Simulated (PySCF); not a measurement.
# UCCSDT/SBKJC (core potential) run of SnH3 (SMILES [SnH3])

What is the vertical ionisation energy of SnH3 at UCCSDT/SBKJC (core potential)? Input form: a Python script.

Program for the calculation: PySCF 2.14.0.

6 further runs of the same task are left out: 6 set aside as unsound or not needed.

## (1) The molecule

SnH3 has 4 atoms, charge 0, and is taken as a doublet. SMILES: `[SnH3]`. The coordinates come from a PBE0-D4/def2-TZVP relaxation.

Bond lengths: Sn1–H2 1.715 Å, Sn1–H3 1.715 Å, Sn1–H4 1.715 Å. Angles: H2–Sn1–H3 109.6°, H2–Sn1–H4 109.6°, H3–Sn1–H4 109.6°.

## (2) The energy at UCCSDT/SBKJC (core potential)

Input file job.py:

```python
from pyscf import gto, scf, cc

system = gto.M(
    atom=[
    ('Sn', (0.280200, -0.211600, -0.271700)),
    ('H', (1.055200, 0.011000, 1.241700)),
    ('H', (-1.125000, -1.172200, -0.064000)),
    ('H', (-0.154900, 1.312500, -0.926300)),
],
    ecp={'Sn': 'sbkjc'},
    basis='sbkjc',
    spin=1,
    verbose=4,
    charge=0,
    max_memory=1860,
)

calc0 = scf.UHF(system)
calc0.conv_tol = 1e-10
calc0.kernel()
if not calc0.converged:
    calc0 = calc0.newton().run(calc0.mo_coeff, calc0.mo_occ)

mycc = cc.CCSDT(calc0)
mycc.kernel()
etot = mycc.e_tot
print(f'total energy: {etot:.8f} hartree')
```

Started as:

```console
$ OMP_NUM_THREADS=1 python job.py
```

The log of the run:

```text
PySCF version 2.14.0

[INPUT] num. atoms = 4
[INPUT] num. electrons = 7
[INPUT] charge = 0
[INPUT] spin (= nelec alpha-beta = 2S) = 1
[INPUT] symmetry False subgroup None
[INPUT] Mole.unit = angstrom
[INPUT] Symbol           X                Y                Z      unit          X                Y                Z       unit  Magmom
[INPUT]  1 Sn     0.280200000000  -0.211600000000  -0.271700000000 AA    0.529501260103  -0.399866047958  -0.513438588044 Bohr   0.0
[INPUT]  2 H      1.055200000000   0.011000000000   1.241700000000 AA    1.994039006641   0.020786987370   2.346472928872 Bohr   0.0
[INPUT]  3 H     -1.125000000000  -1.172200000000  -0.064000000000 AA   -2.125941890136  -2.215136963215  -0.120942471972 Bohr   0.0
[INPUT]  4 H     -0.154900000000   1.312500000000  -0.926300000000 AA   -0.292718576695   2.480265538492  -1.750453309185 Bohr   0.0

nuclear repulsion = 4.26942076191504
number of shells = 10
number of NR pGTOs = 29
number of NR cGTOs = 14
basis = sbkjc
ecp = {'Sn': 'sbkjc'}

[... 57 lines left out ...]
converged SCF energy = -4.94641350142063  <S^2> = 0.75203467  2S+1 = 2.0020336
[... 16 lines left out ...]
WARN: A large `blksize_v_aaa` is being used, which may cause large memory consumption
[... 3 lines left out ...]
WARN: A large `blksize_v_aab` is being used, which may cause large memory consumption
[... 3 lines left out ...]
Approximate memory usage estimate
    T3 memory                 126 KB
    R3 memory                 126 KB
    ERIs memory               900 KB
    T1-ERIs memory            900 KB
    Intermediates memory      900 KB
    Block workspace           666 KB
Init t2, MP2 energy = -0.0420239025874679
Init E_corr(UCCSDT) = -0.0420239025875472
cycle =  1  E_corr(UCCSDT) = -0.054072035100  dE = -1.204813251263e-02  norm(d tamps) = 5.62737286e-02
cycle =  2  E_corr(UCCSDT) = -0.058610222745  dE = -4.538187644474e-03  norm(d tamps) = 2.58611489e-02
cycle =  3  E_corr(UCCSDT) = -0.062268349418  dE = -3.658126673806e-03  norm(d tamps) = 1.31432186e-02
cycle =  4  E_corr(UCCSDT) = -0.062233711981  dE =  3.463743701840e-05  norm(d tamps) = 2.57918142e-03
cycle =  5  E_corr(UCCSDT) = -0.062257555623  dE = -2.384364177627e-05  norm(d tamps) = 8.77568064e-04
cycle =  6  E_corr(UCCSDT) = -0.062261598260  dE = -4.042636639903e-06  norm(d tamps) = 3.32655905e-04
cycle =  7  E_corr(UCCSDT) = -0.062261092636  dE =  5.056240240178e-07  norm(d tamps) = 1.14232684e-04
cycle =  8  E_corr(UCCSDT) = -0.062262201085  dE = -1.108449602050e-06  norm(d tamps) = 3.37861321e-05
cycle =  9  E_corr(UCCSDT) = -0.062262499092  dE = -2.980061784286e-07  norm(d tamps) = 1.42636645e-05
cycle = 10  E_corr(UCCSDT) = -0.062262203557  dE =  2.955343673949e-07  norm(d tamps) = 4.08932321e-06
cycle = 11  E_corr(UCCSDT) = -0.062262056912  dE =  1.466453133370e-07  norm(d tamps) = 1.36756326e-06
cycle = 12  E_corr(UCCSDT) = -0.062262043629  dE =  1.328287244778e-08  norm(d tamps) = 3.89467387e-07
UCCSDT converged
E(UCCSDT) = -5.008675545049687   E_corr = -0.06226204362905591
E_corr(same-spin) = -0.00234802963431348
E_corr(oppo-spin) = -0.0599140139947424
total energy: -5.00867555 hartree
```

Run time: 1.2 s. Hardware: 1 thread of Arm Neoverse V2, shared host; peak memory 0.12 GiB.

## (3) The singlet cation at the same level

Input file geometry.xyz:

```xyz
4
H3Sn
Sn     0.280200    -0.211600    -0.271700
H      1.055200     0.011000     1.241700
H     -1.125000    -1.172200    -0.064000
H     -0.154900     1.312500    -0.926300
```

Input file calc.py:

```python
from pyscf import gto, cc

mol = gto.Mole()
mol.atom = 'geometry.xyz'
mol.ecp = {'Sn': 'sbkjc'}
mol.max_memory = 1860
mol.verbose = 3
mol.charge = 1
mol.spin = 0
mol.basis = 'sbkjc'
mol.build()

mf = mol.RHF()
mf.conv_tol = 1e-10
mf.kernel()
if not mf.converged:
    mf = mf.newton().run(mf.mo_coeff, mf.mo_occ)

mycc = cc.CCSDT(mf)
mycc.kernel()
etot = mycc.e_tot
print('Final energy', etot)
```

Started as:

```console
$ OMP_NUM_THREADS=1 python calc.py
```

The log of the run:

```text
converged SCF energy = -4.65032658239648
_make_eris_incore_RCCSDT

WARN: A large `blksize` is being used, which may cause large memory consumption
      for storing contraction intermediates. If memory is sufficient, consider using
      `pyscf.cc.rccsdt_highm.RCCSDT` instead.

WARN: A large `blksize_oovv` is being used, which may cause large memory consumption
      for storing contraction intermediates. If memory is sufficient, consider using
      `pyscf.cc.rccsdt_highm.RCCSDT` instead.

WARN: A large `blksize_oooo` is being used, which may cause large memory consumption
      for storing contraction intermediates. If memory is sufficient, consider using
      `pyscf.cc.rccsdt_highm.RCCSDT` instead.

RCCSDT converged
E(RCCSDT) = -4.717570779015205   E_corr = -0.06724419661872111
E_corr(same-spin) = -0.00152554806962244
E_corr(oppo-spin) = -0.0657186485490987
Final energy -4.717570779015205
```

It took 0.74 s on 1 thread of Arm Neoverse V2, shared host; peak memory 0.12 GiB.

## (4) Outcome

At UCCSDT/SBKJC (core potential):

| quantity | value |
| --- | --- |
| doublet SnH3: total energy | -5.00868 Eh |
| doublet SnH3: dipole moment (Hartree–Fock density) | 0.39 D |
| doublet SnH3: HOMO energy (Hartree–Fock orbitals) (highest over α and β) | -8.43 eV |
| doublet SnH3: LUMO energy (Hartree–Fock orbitals) (lowest over α and β) | 0.24 eV |
| doublet SnH3: correlation energy | -62.3 mEh |
| doublet SnH3: ⟨S²⟩ of the reference determinant | 0.752 |
| doublet SnH3: T1 diagnostic | 0.010 |
| singlet cation: total energy | -4.71757 Eh |
| singlet cation: HOMO energy (Hartree–Fock orbitals) | -18.65 eV |
| singlet cation: LUMO energy (Hartree–Fock orbitals) | -7.68 eV |
| singlet cation: HOMO–LUMO gap (Hartree–Fock orbitals) | 10.97 eV |
| singlet cation: correlation energy | -67.2 mEh |
| singlet cation: T1 diagnostic | 0.012 |
| vertical ionisation energy (to the singlet cation) | 7.921 eV |

What this shows: Removing an electron at fixed nuclei costs 7.92 eV (764 kJ/mol). Mulliken charges (singlet cation) of the mean-field density run from -0.01 on H2 to +1.04 on Sn1.
